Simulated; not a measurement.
# BeCdTeSe: what a guessed cell relaxes into

Where does this trial cell of BeCdTeSe go when cell and atoms are let free?

Program: an electronic-structure code. Level of theory: DFT PBE, scalar-relativistic, plane waves, PAW. These are calculated values, not measurements.

## Step 1: Starting point

The structure is tetragonal, space group P4/mmm (No. 123). Conventional cell: a = 4.638 Å, b = 4.638 Å, c = 4.647 Å, α = 90.00°, β = 90.00°, γ = 90.00°. Be (site symmetry 4/mmm) has 2 Se at 2.32 Å in its first shell of neighbours. Around Cd (site symmetry 4/mmm) lie 2 Te at 2.32 Å. Te (site symmetry 4/mmm) is surrounded by 2 Cd at 2.32 Å. Se (site symmetry 4/mmm) has 2 Be at 2.32 Å in its first shell of neighbours.

Structure file:

```cif
data_structure
_symmetry_space_group_name_H-M 'P 1'
_symmetry_Int_Tables_number 1
_cell_length_a 4.6380
_cell_length_b 4.6380
_cell_length_c 4.6470
_cell_angle_alpha 90.000
_cell_angle_beta 90.000
_cell_angle_gamma 90.000
_cell_volume 99.96
loop_
_atom_site_label
_atom_site_type_symbol
_atom_site_fract_x
_atom_site_fract_y
_atom_site_fract_z
_atom_site_occupancy
Be1 Be 0.50000 0.50000 0.50000 1
Cd1 Cd 0.00000 0.00000 0.50000 1
Te1 Te 0.00000 0.00000 0.00000 1
Se1 Se 0.50000 0.50000 0.00000 1
```

The cell is invented: random cell by space group and Wyckoff sites (P4/mmm, No. 123). The dimensions are guesses.

## Step 2: The guess as it stands, on a coarse mesh

Contents of input.yaml:

```yaml
crystal:
  lattice:
    - [4.63798485, 0.0, 0.0]
    - [0.0, 4.63798485, 0.0]
    - [0.0, 0.0, 4.64698226]
  atoms:
    - { symbol: Be, position: [0.5, 0.5, 0.5] }
    - { symbol: Cd, position: [0.0, 0.0, 0.5] }
    - { symbol: Te, position: [0.0, 0.0, 0.0] }
    - { symbol: Se, position: [0.5, 0.5, 0.0] }
basis:
  ecutwfc: 420
kpoints:
  mp_grid: { grid: [4, 4, 4] }
hamiltonian:
  xc: pbe
scf:
  occupations: { method: gaussian, width: 0.1 }
  lower_state_search: "off"
output:
  forces: true
  stress: true
  eigenvalues: true
```

Command:

```bash
> dft run input.yaml --threads 1 --pin off --max-ram 2560MiB --backend cpu --events-out ev --progress --plain --runs-dir out
```

The log of the run, cut to the lines that bear on the results:

```text
[...]
SCF converged after 8 iterations
Free energy (F): -20792.009724 eV
[...]
E sigma→0 (E₀):  -20792.003067 eV
Entropy (-TS):   -0.013313 eV (-3.328 meV/atom)
Fermi energy:    8.826014 eV
[...]
--- Forces (eV/Å), atoms counted from 1 ---
  atom   1  Be     0.00000000     0.00000000     0.00000000
  atom   2  Cd    -0.00000000    -0.00000000     0.00000000
  atom   3  Te    -0.00000000    -0.00000000     0.00000000
  atom   4  Se     0.00000000     0.00000000     0.00000000
[...]
--- Stress (GPa, compression-positive) ---
        1.271223       0.000000       0.000000
        0.000000       1.271223       0.000000
        0.000000       0.000000      32.418964
  P = ⅓ Tr σ = 11.6538 GPa (116.538 kbar)
--- Band table (eV; the first three rows and the last of 18) ---
[...]
```

Run time: 7.5 s. Hardware: 1 thread of Intel Xeon at 2.50GHz (Skylake/Cascade Lake), shared host; peak memory 0.42 GiB.

From the probe: pressure 11.7 GPa, largest force 0.00 eV/Å, gap on this mesh none (metal). A guess like this is first relaxed loosely on the coarse mesh.

## Step 3: Rough relaxation on the coarse mesh

Changes to input.yaml since step 2:

```diff
@@ -23 +23,6 @@
   eigenvalues: true
+relax:
+  adjacent_minimum: "off"
+  f_tol: 0.04
+  max_steps: 70
+  cell: { stress_tol: 0.4 }
```

Command:

```bash
> dft run input.yaml --threads 1 --pin off --max-ram 2560MiB --backend cpu --events-out ev --progress --plain --runs-dir out
```

The log of the run:

```text
Warning: RAYON_NUM_THREADS=1 ignored (pool sized by the plan → 1); use --threads N
Engine: dft, x86_64-unknown-linux-gnu
Pseudopotentials: kind: paw
Pseudopotential: Be, paw, valence charge 2, recommended cutoff 420 eV (normal), Be.paw
Pseudopotential: Cd, paw, valence charge 20, recommended cutoff 420 eV (normal), Cd.paw
Pseudopotential: Te, paw, valence charge 16, recommended cutoff 420 eV (normal), Te.paw
Pseudopotential: Se, paw, valence charge 16, recommended cutoff 420 eV (normal), Se.paw
Functional definition: PBE
  parameter kappa = 0.804
  parameter beta = 0.06672455060314922
  exchange = pbe_x(kappa = kappa, mu = beta*pi^2/3)
  correlation = pbe_c(beta = beta)
Crystal: 4 atoms, lattice volume = 99.961 Å³
Basis set: ecut = 420 eV, 1935 PW (Γ), exchange–correlation on 64×64×64 points (8 copies of the dense FFT grid, shifted against one another)
Bands: 33, of which v1, the nominal top of the filled ones, is band 27 counted from 1 (26 counted from 0)
Symmetry: 16 space group operations
Space group: P4/mmm (ITA 123), of the structure as read, at distance tolerance 4.6e-5 Å
k-points: 18 of 64
Non-local potential: Be, projectors of the file, l = 0: 2, l = 1: 2, l = 2: 1
Non-local potential: Cd, projectors of the file, l = 0: 3, l = 1: 2, l = 2: 2, l = 3: 1
Non-local potential: Te, projectors of the file, l = 0: 2, l = 1: 2, l = 2: 2, l = 3: 2
Non-local potential: Se, projectors of the file, l = 0: 2, l = 1: 2, l = 2: 3, l = 3: 1
PAW form: soft (Blöchl's): semilocal exchange-correlation on the pseudo side does not see the compensation charge
PAW one-centre angular grid: Be, 110 points (default); XC on 64 Gauss nodes
PAW one-centre angular grid: Cd, 590 points (default); XC on 64 Gauss nodes
PAW one-centre angular grid: Te, 590 points (default); XC on 64 Gauss nodes
PAW one-centre angular grid: Se, 590 points (default); XC on 64 Gauss nodes
Initial density: superposition of atomic densities (neutral atoms: chi_scale 0, normalization atom), corrected by the library's trained network
Initial wavefunctions: pseudopotential atomic-orbital guess
Functional: x = pbe(κ = 0.804, μ = 0.2195149727645171), c = pbe(β = 0.06672455060314922)
SCF iter   1: F=—  HF=-20792.012953 eV  |F-HF|=—  |Δ(HF+E_count)|=         —  Δρ=3.31e-3  dr2=2.37e-2  ethr=1.77e-3  ⟨swp⟩=7.2  Hψ=2692  notcnv=0
preconditioner: auto → LDOS  [metal: Δε(μ)=0.050 eV  Ē_g=10.418 eV  σ=0.100 eV  W_gap=0.27  n_scr=26 (ndim 8)  ℏωp=18.9 eV  f_vac=0.029  D(μ)=2.54/eV (n_scr^D=18)  β→1.0]
SCF iter   2: F=—  HF=-20792.010046 eV  |F-HF|=—  |Δ(HF+E_count)|=   2.91e-3  Δρ=1.66e-3  dr2=3.28e-3  ethr=4.39e-5  ⟨swp⟩=2.0  Hψ=1030  notcnv=0  defer=14
SCF iter   3: F=—  HF=-20792.010069 eV  |F-HF|=—  |Δ(HF+E_count)|=   2.35e-5  Δρ=1.07e-3  dr2=1.09e-3  ethr=6.08e-6  ⟨swp⟩=2.1  Hψ=1045  notcnv=0  defer=14
SCF iter   4: F=—  HF=-20792.009841 eV  |F-HF|=—  |Δ(HF+E_count)|=   2.28e-4  Δρ=5.66e-4  dr2=2.31e-4  ethr=2.03e-6  ⟨swp⟩=2.0  Hψ=1060  notcnv=0  defer=14
SCF iter   5: F=—  HF=-20792.009756 eV  |F-HF|=—  |Δ(HF+E_count)|=   8.51e-5  Δρ=6.77e-5  dr2=1.08e-5  ethr=4.28e-7  ⟨swp⟩=2.0  Hψ=990  notcnv=0  defer=14
SCF iter   6: F=—  HF=-20792.009724 eV  |F-HF|=—  |Δ(HF+E_count)|=   3.20e-5  Δρ=2.73e-5  dr2=2.06e-6  ethr=2.00e-8  ⟨swp⟩=2.0  Hψ=709  notcnv=0  defer=14
SCF iter   7: F=—  HF=-20792.009724 eV  |F-HF|=—  |Δ(HF+E_count)|=   6.50e-7  Δρ=9.27e-6  dr2=1.44e-7  ethr=3.82e-9  ⟨swp⟩=2.0  Hψ=988  notcnv=0  defer=14
SCF iter   8: F=-20792.009724 eV  HF=-20792.009724 eV  |F-HF|=6.65e-9  |Δ(HF+E_count)|=   2.90e-8  Δρ=3.39e-6  dr2=1.74e-8  ethr=1.85e-10  ⟨swp⟩=8.6  Hψ=2284  notcnv=0
SCF 1 converged in 8 iterations: F = -20792.009724 eV  dr2 = 1.74e-8
relax step   1: F+E_penalty+E_count = -20792.00972362 eV  Δ(F+E_penalty+E_count) = +0.000e0 eV  max|allowed force component| = 9.368e-31 eV/Å  Δτ_max = 0.0000 Å  P = +11.654 GPa  Ω = 99.961 Å³  (8 SCF iters, dr2 threshold 1.00e-7 eV, accepted)
Crystal: 4 atoms, lattice volume = 105.557 Å³
Basis set: ecut = 420 eV, 2065 PW (Γ), exchange–correlation on 64×64×64 points (8 copies of the dense FFT grid, shifted against one another)
Initial density: handed on by an earlier stage of this run
Initial wavefunctions: those handed on with the density
iter 1 solved again at ethr=2.65e-4 eV; its pass at ethr=3.10e-3 eV (dr2=1.43e-1 eV) is discarded
SCF iter   1: F=—  HF=-20792.810819 eV  |F-HF|=—  |Δ(HF+E_count)|=         —  Δρ=6.47e-3  dr2=1.42e-1  ethr=2.65e-4  ⟨swp⟩=1.2  Hψ=2920  notcnv=0
preconditioner: auto → LDOS  [metal: Δε(μ)=0.077 eV  Ē_g=9.971 eV  σ=0.100 eV  W_gap=0.41  n_scr=26 (ndim 8)  ℏωp=18.4 eV  f_vac=0.015  D(μ)=3.91/eV (n_scr^D=28)  β→1.0]
SCF iter   2: F=—  HF=-20792.786473 eV  |F-HF|=—  |Δ(HF+E_count)|=   2.43e-2  Δρ=3.09e-3  dr2=2.01e-2  ethr=2.63e-4  ⟨swp⟩=2.0  Hψ=739  notcnv=0
SCF iter   3: F=—  HF=-20792.785159 eV  |F-HF|=—  |Δ(HF+E_count)|=   1.31e-3  Δρ=2.83e-3  dr2=9.06e-3  ethr=3.72e-5  ⟨swp⟩=2.1  Hψ=1071  notcnv=0
SCF iter   4: F=—  HF=-20792.783014 eV  |F-HF|=—  |Δ(HF+E_count)|=   2.15e-3  Δρ=9.80e-4  dr2=1.40e-3  ethr=1.68e-5  ⟨swp⟩=2.0  Hψ=1056  notcnv=0
SCF iter   5: F=—  HF=-20792.782730 eV  |F-HF|=—  |Δ(HF+E_count)|=   2.84e-4  Δρ=2.78e-4  dr2=2.30e-4  ethr=2.59e-6  ⟨swp⟩=2.0  Hψ=715  notcnv=0
SCF iter   6: F=—  HF=-20792.782736 eV  |F-HF|=—  |Δ(HF+E_count)|=   6.73e-6  Δρ=8.39e-5  dr2=2.19e-5  ethr=4.25e-7  ⟨swp⟩=2.0  Hψ=661  notcnv=0
SCF iter   7: F=—  HF=-20792.782734 eV  |F-HF|=—  |Δ(HF+E_count)|=   2.47e-6  Δρ=2.85e-5  dr2=1.15e-6  ethr=4.06e-8  ⟨swp⟩=2.0  Hψ=999  notcnv=0
SCF iter   8: F=-20792.782733 eV  HF=-20792.782733 eV  |F-HF|=4.18e-8  |Δ(HF+E_count)|=   9.12e-7  Δρ=1.13e-5  dr2=2.18e-7  ethr=7.41e-10  ⟨swp⟩=7.6  Hψ=2695  notcnv=0
SCF 2 converged in 8 iterations: F = -20792.782733 eV  dr2 = 2.18e-7
relax step   2: F+E_penalty+E_count = -20792.78273297 eV  Δ(F+E_penalty+E_count) = -7.730e-1 eV  max|allowed force component| = 2.761e-30 eV/Å  Δτ_max = 0.0000 Å  P = +4.564 GPa  Ω = 105.557 Å³  energy of the carried Pulay correction = -1.202e-3 eV  (8 SCF iters, dr2 threshold 4.00e-7 eV, accepted)
Crystal: 4 atoms, lattice volume = 106.319 Å³
Basis set: ecut = 420 eV, 2105 PW (Γ), exchange–correlation on 64×64×64 points (8 copies of the dense FFT grid, shifted against one another)
iter 1 solved again at ethr=1.21e-4 eV; its pass at ethr=3.10e-3 eV (dr2=6.55e-2 eV) is discarded
SCF iter   1: F=—  HF=-20793.399577 eV  |F-HF|=—  |Δ(HF+E_count)|=         —  Δρ=4.30e-3  dr2=6.40e-2  ethr=1.21e-4  ⟨swp⟩=1.9  Hψ=3230  notcnv=0
preconditioner: auto → Kerker (q_TF=auto, 2.437 Å⁻¹)  [metal: Δε(μ)=0.090 eV  Ē_g=9.771 eV  σ=0.100 eV  W_gap=0.47  n_scr=26 (ndim 8)  ℏωp=18.4 eV  f_vac=0.007  D(μ)=2.13/eV (n_scr^D=14)]
SCF iter   2: F=—  HF=-20793.390255 eV  |F-HF|=—  |Δ(HF+E_count)|=   9.32e-3  Δρ=2.34e-3  dr2=2.11e-2  ethr=1.19e-4  ⟨swp⟩=1.0  Hψ=594  notcnv=0
preconditioner: auto → Resta (q_TF=auto, 2.437 Å⁻¹)  ε∞=4.5  [insulator: Δε(μ)=0.121 eV  Ē_g=9.765 eV  σ=0.100 eV  W_gap=0.59  n_scr=26 (ndim 8)  ℏωp=18.4 eV  f_vac=0.009  D(μ)=1.74/eV (n_scr^D=6)  ε∞_Penn≈4.5]
SCF iter   3: F=—  HF=-20793.385737 eV  |F-HF|=—  |Δ(HF+E_count)|=   4.52e-3  Δρ=5.81e-4  dr2=8.29e-4  ethr=3.90e-5  ⟨swp⟩=2.1  Hψ=755  notcnv=0
SCF iter   4: F=—  HF=-20793.385477 eV  |F-HF|=—  |Δ(HF+E_count)|=   2.60e-4  Δρ=2.97e-4  dr2=1.34e-4  ethr=1.53e-6  ⟨swp⟩=2.0  Hψ=1042  notcnv=0
SCF iter   5: F=—  HF=-20793.385662 eV  |F-HF|=—  |Δ(HF+E_count)|=   1.85e-4  Δρ=1.09e-4  dr2=1.93e-5  ethr=2.48e-7  ⟨swp⟩=2.0  Hψ=1004  notcnv=0
SCF iter   6: F=—  HF=-20793.385667 eV  |F-HF|=—  |Δ(HF+E_count)|=   4.51e-6  Δρ=3.82e-5  dr2=1.45e-6  ethr=3.57e-8  ⟨swp⟩=2.0  Hψ=845  notcnv=0
SCF iter   7: F=-20793.385667 eV  HF=-20793.385667 eV  |F-HF|=4.78e-8  |Δ(HF+E_count)|=   3.06e-7  Δρ=1.20e-5  dr2=1.51e-7  ethr=7.41e-10  ⟨swp⟩=6.9  Hψ=2931  notcnv=0
SCF 3 converged in 7 iterations: F = -20793.385667 eV  dr2 = 1.51e-7
relax step   3: F+E_penalty+E_count = -20793.38566691 eV  Δ(F+E_penalty+E_count) = -6.029e-1 eV  max|allowed force component| = 8.419e-28 eV/Å  Δτ_max = 0.0000 Å  P = +0.446 GPa  Ω = 106.319 Å³  energy of the carried Pulay correction = -1.514e-3 eV  (7 SCF iters, dr2 threshold 4.00e-7 eV, accepted)
[... from here on, the SCF cycles and remarks between the steps are left out ...]
relax step   4: F+E_penalty+E_count = -20793.87884928 eV  Δ(F+E_penalty+E_count) = -4.932e-1 eV  max|allowed force component| = 7.149e-31 eV/Å  Δτ_max = 0.0000 Å  P = -1.379 GPa  Ω = 101.905 Å³  energy of the carried Pulay correction = -8.860e-4 eV  (8 SCF iters, dr2 threshold 4.00e-7 eV, accepted)
relax step   5: F+E_penalty+E_count = -20794.27809426 eV  Δ(F+E_penalty+E_count) = -3.992e-1 eV  max|allowed force component| = 1.085e-30 eV/Å  Δτ_max = 0.0000 Å  P = -0.917 GPa  Ω = 94.936 Å³  energy of the carried Pulay correction = +3.172e-4 eV  (10 SCF iters, dr2 threshold 4.00e-7 eV, accepted)
relax step   6: F+E_penalty+E_count = -20794.42667311 eV  Δ(F+E_penalty+E_count) = -1.486e-1 eV  max|allowed force component| = 3.747e-30 eV/Å  Δτ_max = 0.0000 Å  P = +0.105 GPa  Ω = 93.541 Å³  energy of the carried Pulay correction = +4.393e-4 eV  (7 SCF iters, dr2 threshold 4.00e-7 eV, accepted)
relax step   7: F+E_penalty+E_count = -20794.41274921 eV  Δ(F+E_penalty+E_count) = +1.392e-2 eV  max|allowed force component| = 1.686e-28 eV/Å  Δτ_max = 0.0000 Å  P = +0.223 GPa  Ω = 93.442 Å³  energy of the carried Pulay correction = +3.528e-4 eV  (6 SCF iters, dr2 threshold 4.00e-7 eV, rejected (line search))
relax step   8: F+E_penalty+E_count = -20794.43285768 eV  Δ(F+E_penalty+E_count) = -6.185e-3 eV  max|allowed force component| = 3.205e-31 eV/Å  Δτ_max = 0.0000 Å  P = -0.003 GPa  Ω = 93.737 Å³  energy of the carried Pulay correction = +3.583e-4 eV  (9 SCF iters, accepted)
relax step   9: F+E_penalty+E_count = -20794.48949632 eV  Δ(F+E_penalty+E_count) = -5.664e-2 eV  max|allowed force component| = 7.396e-31 eV/Å  Δτ_max = 0.0000 Å  P = +0.953 GPa  Ω = 93.737 Å³  stress off target by 2.77e0 GPa  SCF on the basis re-selected at this cell (its energy is not comparable with the rows above)  (7 SCF iters)
relax step  10: F+E_penalty+E_count = -20794.50599001 eV  Δ(F+E_penalty+E_count) = -1.649e-2 eV  max|allowed force component| = 1.479e-31 eV/Å  Δτ_max = 0.0000 Å  P = +0.124 GPa  Ω = 95.565 Å³  energy of the carried Pulay correction = -3.419e-4 eV  (6 SCF iters, dr2 threshold 4.00e-7 eV, accepted)
relax step  11: F+E_penalty+E_count = -20794.50760026 eV  Δ(F+E_penalty+E_count) = -1.610e-3 eV  max|allowed force component| = 7.889e-31 eV/Å  Δτ_max = 0.0000 Å  P = +0.162 GPa  Ω = 95.773 Å³  energy of the carried Pulay correction = -3.754e-4 eV  (5 SCF iters, dr2 threshold 4.00e-7 eV, accepted)
iter 1 solved again at ethr=3.81e-7 eV; its pass at ethr=3.10e-3 eV (dr2=2.06e-4 eV) is discarded
SCF iter   1: F=—  HF=-20794.507013 eV  |F-HF|=—  |Δ(HF+E_count)|=         —  Δρ=2.79e-4  dr2=1.85e-6  ethr=3.81e-7  ⟨swp⟩=3.1  Hψ=3940  notcnv=0
preconditioner: auto → Resta (q_TF=auto, 2.480 Å⁻¹)  ε∞=5.0  [insulator: Δε(μ)=0.277 eV  Ē_g=9.734 eV  σ=0.100 eV  W_gap=0.95  n_scr=28 (ndim 8)  ℏωp=19.3 eV  f_vac=0.000  D(μ)=0.34/eV (n_scr^D=0)  ε∞_Penn≈5.0]
SCF iter   2: F=—  HF=-20794.507706 eV  |F-HF|=—  |Δ(HF+E_count)|=   6.93e-4  Δρ=1.41e-4  dr2=4.76e-7  ethr=3.42e-9  ⟨swp⟩=2.0  Hψ=790  notcnv=0
SCF iter   3: F=—  HF=-20794.507941 eV  |F-HF|=—  |Δ(HF+E_count)|=   2.35e-4  Δρ=6.04e-6  dr2=9.58e-9  ethr=8.81e-10  ⟨swp⟩=2.0  Hψ=687  notcnv=0
SCF iter   4: F=-20794.507941 eV  HF=-20794.507941 eV  |F-HF|=1.98e-9  |Δ(HF+E_count)|=   3.10e-7  Δρ=1.08e-6  dr2=1.35e-9  ethr=4.74e-12  ⟨swp⟩=6.6  Hψ=2619  notcnv=0
SCF 12 converged in 4 iterations: F = -20794.507941 eV  dr2 = 1.35e-9
relax step  12: F+E_penalty+E_count = -20794.50794086 eV  Δ(F+E_penalty+E_count) = -3.406e-4 eV  max|allowed force component| = 2.786e-30 eV/Å  Δτ_max = 0.0000 Å  P = +0.160 GPa  Ω = 95.773 Å³  stress off target by 2.43e-1 GPa  SCF on the basis re-selected at this cell (its energy is not comparable with the rows above)  (4 SCF iters)
basis re-selected at this cell: Δ(F+E_penalty+E_count) = -3.406e-4 eV, ΔP = -0.002 GPa vs the last step (what re-selecting the basis moved, of the pressure what is left beyond the Pulay correction that the steps carried, after the strain that the cell walked since its last selection, with what the two solves' SCF thresholds leave and, on support functions, any second-order correction that the steps lacked; it is no measure of the basis error at this ecutwfc). This SCF's stress stands 2.43e-1 GPa from its target on what of the cell is left free (relax.cell.stress_tol is 4.00e-1 GPa) and its largest allowed force component is 2.79e-30 eV/Å (relax.f_tol is 4.00e-2 eV/Å): within both
SCF converged after 4 iterations
Free energy (F): -20794.507941 eV
Harris-Foulkes:  -20794.507941 eV  (|F-HF|=1.98e-9)
Internal energy: -20794.506246 eV  (E = F + TS)
E sigma→0 (E₀):  -20794.507093 eV
Entropy (-TS):   -0.001695 eV (-0.424 meV/atom)
Fermi energy:    9.111182 eV
--- Per-component energies (eV) ---
  E_band       = -1123.427894
  E_kinetic    = 816.497756
  E_local      = -7548.479876  (includes V_loc(G=0)·N_el)
  E_nonlocal   = -868.042008
  E_hartree    = 3809.339206
  E_xc         = -422.172004
  E_vxc        = -441.061677  (∫ρ·V_xc dr)
  E_paw        = -10715.145089  (= ΣΔE_a)
  E_vpaw       = -701.019539  (= ΣTr[D̂ρ^β])
  E_aug_tail   = -0.000743  (compensation charges beyond the density's cutoff)
  E_ewald      = -5866.503488
  E_smearing   = -0.001695  (= −TS)
  E_closure    = -0.000000  (closes the sum)
  Σ components = -20794.507941   (vs F -20794.507941, Δ=0.00e0)
--- Forces (eV/Å), atoms counted from 1 ---
  atom   1  Be     0.00000000     0.00000000     0.00000000
  atom   2  Cd     0.00000000    -0.00000000     0.00000000
  atom   3  Te     0.00000000     0.00000000     0.00000000
  atom   4  Se     0.00000000     0.00000000     0.00000000
  max |Σ_I F_I| component: 5.03e-30 eV/Å
--- Stress (GPa, compression-positive) ---
        0.243282       0.000000       0.000000
        0.000000       0.243282       0.000000
        0.000000       0.000000      -0.007059
  P = ⅓ Tr σ = 0.1598 GPa (1.598 kbar)
--- Band table (eV; the first three rows and the last of 18) ---
  k-point 0: bands = ["-93.4630", "-54.5123", "-54.5123", "-54.5075", "-39.1836", "-39.1832", "-39.0634", "-39.0634", "-39.0247", "-28.3891", "-28.3822", "-28.2834", "-28.2834", "-28.2574", "-5.7625", "-0.5827", "0.6115", "0.7003", "0.7225", "0.7225", "0.8880", "3.8682", "4.1780", "4.6292", "4.6292", "8.5132", "11.2382", "11.2382", "12.0456", "12.0456", "12.1097", "13.4094", "13.6399"]
  k-point 1: bands = ["-93.4630", "-54.5123", "-54.5123", "-54.5075", "-39.1836", "-39.1832", "-39.0634", "-39.0634", "-39.0248", "-28.3891", "-28.3822", "-28.2834", "-28.2834", "-28.2572", "-5.7441", "-0.4448", "0.6117", "0.6904", "0.7003", "0.7125", "0.7125", "2.6470", "4.6738", "4.6738", "6.0376", "8.5710", "10.9946", "10.9946", "11.8867", "12.0618", "12.0618", "12.1638", "14.0642"]
  k-point 2: bands = ["-93.4630", "-54.5123", "-54.5123", "-54.5075", "-39.1836", "-39.1832", "-39.0634", "-39.0634", "-39.0248", "-28.3891", "-28.3822", "-28.2834", "-28.2834", "-28.2571", "-5.7254", "-0.2108", "0.3786", "0.6120", "0.7004", "0.7027", "0.7027", "2.1903", "4.7193", "4.7193", "7.6108", "8.9055", "9.7806", "10.7755", "10.7755", "12.0855", "12.0855", "12.2230", "15.6426"]
  k-point 17: bands = ["-93.4629", "-54.5127", "-54.5127", "-54.5074", "-39.1837", "-39.1827", "-39.0635", "-39.0635", "-39.0246", "-28.3857", "-28.3834", "-28.2842", "-28.2842", "-28.2544", "-3.9227", "-2.0979", "0.4554", "0.4705", "0.6016", "0.6016", "0.8543", "2.6840", "2.6840", "5.5689", "5.8899", "7.8099", "7.8099", "10.8124", "11.9291", "11.9989", "13.7462", "13.7462", "14.0952"]
--- Relaxed structure (10 steps of the walk, 9 accepted, 2 SCFs on fresh bases) ---
  F+E_penalty+E_count = -20794.50794086 eV   max|allowed force component| = 2.786e-30 eV/Å   (the final SCF, on the basis selected at the relaxed cell)
  cell:  # Å, volume = 95.7728 Å³
    - [4.018500033831363, 6.062761393814138e-33, 0.0]
    - [6.255230009490777e-33, 4.018500033831363, 0.0]
    - [0.0, 0.0, 5.930815908692843]
  atoms:
    - { symbol: Be, position: [0.5, 0.5, 0.5] }
    - { symbol: Cd, position: [8.508929066389126e-36, -1.2881564357632725e-36, 0.5] }
    - { symbol: Te, position: [-3.667602510059279e-35, -6.478799590159721e-36, 0.0] }
    - { symbol: Se, position: [0.5, 0.5, 0.0] }
```

Wall time 1.7 min (1 thread of Intel Xeon at 2.50GHz (Skylake/Cascade Lake), shared host); peak memory 0.45 GiB.

The steps of the relaxation:

```
step  E - E(step 1) (eV/cell)  largest force component (eV/Å)  pressure (GPa)  volume (Å³)
   1                   0.0000                          0.0000           11.65        99.96
   2                  -0.7730                          0.0000            4.56       105.56
   3                  -1.3759                          0.0000            0.45       106.32
   4                  -1.8691                          0.0000           -1.38       101.91
   5                  -2.2684                          0.0000           -0.92        94.94
   6                  -2.4169                          0.0000            0.11        93.54
   7                  -2.4030                          0.0000            0.22        93.44
   8                  -2.4231                          0.0000            0.00        93.74
   9                  -2.4798                          0.0000            0.95        93.74
  10                  -2.4963                          0.0000            0.12        95.57
  11                  -2.4979                          0.0000            0.16        95.77
  12                  -2.4982                          0.0000            0.16        95.77
```

Step 1 is the start. Steps 9, 12 each repeat the geometry before them on a plane-wave basis chosen anew, so the energy can jump there without any move. Step 7 was tried and not accepted.

|  | before | after | change |
| --- | --- | --- | --- |
| a (Å) | 4.638 | 4.019 | -13.4 % |
| b (Å) | 4.638 | 4.019 | -13.4 % |
| c (Å) | 4.647 | 5.931 | +27.6 % |
| volume (Å³/atom) | 24.99 | 23.94 | -4.2 % |
| shortest distance (Å) | 2.323 | 2.842 | +22.3 % |
| space group (0.01 Å) | P4/mmm | P4/mmm | same |

The run keeps the 16 symmetry operations of the start, so it could not have lowered the symmetry.

(Continued in part 2 of 2.)
